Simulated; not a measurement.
# GaNF: the cost of one run

Program: an electronic-structure code. Level of theory: DFT PBE+D3(BJ), scalar-relativistic, plane waves, PAW. These are calculated values, not measurements.

6 further runs of the same task are left out: 1 that didn't finish, 5 set aside as unsound or not needed.

**1. The system as given**

It takes space group P-6m2 (No. 187, hexagonal). Conventional cell: a = 3.207 Å, b = 3.207 Å, c = 28.000 Å, α = 90.00°, β = 90.00°, γ = 120.00°. Ga (site symmetry -6m2) has 3 N at 1.85 Å in its first shell of neighbours. N (site symmetry -6m2) has 3 Ga at 1.85 Å in its first shell of neighbours.

Coordinates:

```xyz
2
Lattice="3.2066 0.0000 0.0000 -1.6033 2.7770 0.0000 0.0000 0.0000 28.0000" Properties=species:S:1:pos:R:3 pbc="T T T"
Ga    0.0000    1.8513   14.0000
N     1.6033    0.9257   14.0000
```

This sheet was relaxed beforehand with the same method; its gap on the mesh is 2.19 eV.

**2. The grid**

Atoms count from 1 in the order of the input.

F is moved over the surface cell; relaxed at each place: the height of the adsorbate's atoms; substrate rigid; the origin of the map has the adsorbate above Ga1.

- position of F3 along the first surface vector, from above Ga1: 6 values from 0.000 to 0.833, periodic
- position of F3 along the second surface vector, from above Ga1: 6 values from 0.000 to 0.833, periodic

Relaxed at each point: the height of the adsorbate's atoms; substrate rigid. Points are written as (first, second).

The two vectors of the plane (Å): (3.207, 0.000, 0.000); (-1.603, 2.777, 0.000).

**3. Point (0/6, 0/6) of the map's two axes**

input.yaml reads:

```yaml
crystal:
  lattice:
    - [3.2065728121, 0.0, 0.0]
    - [-1.603286406, 2.7769735144, 0.0]
    - [0.0, 0.0, 15.5]
  atoms:
    - { symbol: Ga, position: [0.3333333333, 0.6666666667, 0.2580645161] }
    - { symbol: "N", position: [0.6666666667, 0.3333333333, 0.2580645161] }
    - { symbol: F, position: [0.3333333333, 0.6666666667, 0.3741935484], spin: 1.0 }
basis:
  ecutwfc: 420
kpoints:
  mp_grid: { grid: [9, 9, 1] }
hamiltonian:
  xc: pbe
  pseudopotentials: { kind: paw, paw: { folder: soft_1 } }
  dispersion: d3bj
scf:
  occupations: { method: gaussian, width: 0.05 }
output:
  forces: true
  eigenvalues: true
  populations: true
magnetization:
  spin_polarized: true
relax:
  adjacent_minimum: "off"
  f_tol: 0.025
  max_steps: 16
  constraints: [{ sites: [0, 1] }, { sites: [2], fix: xy }]
efield:
  axis: 3
  dipole_correction: true
  ramp_width: 0.04
```

On the command line:

```console
> dft run input.yaml --threads 1 --pin off --max-ram 3072MiB --backend cpu --events-out ev --progress --plain --runs-dir out
```

What time and memory should one allow on 1 thread of Intel Xeon Platinum 8259CL at 2.50GHz (Skylake/Cascade Lake), shared host?

About 31 s, with a peak of 0.43 GiB.
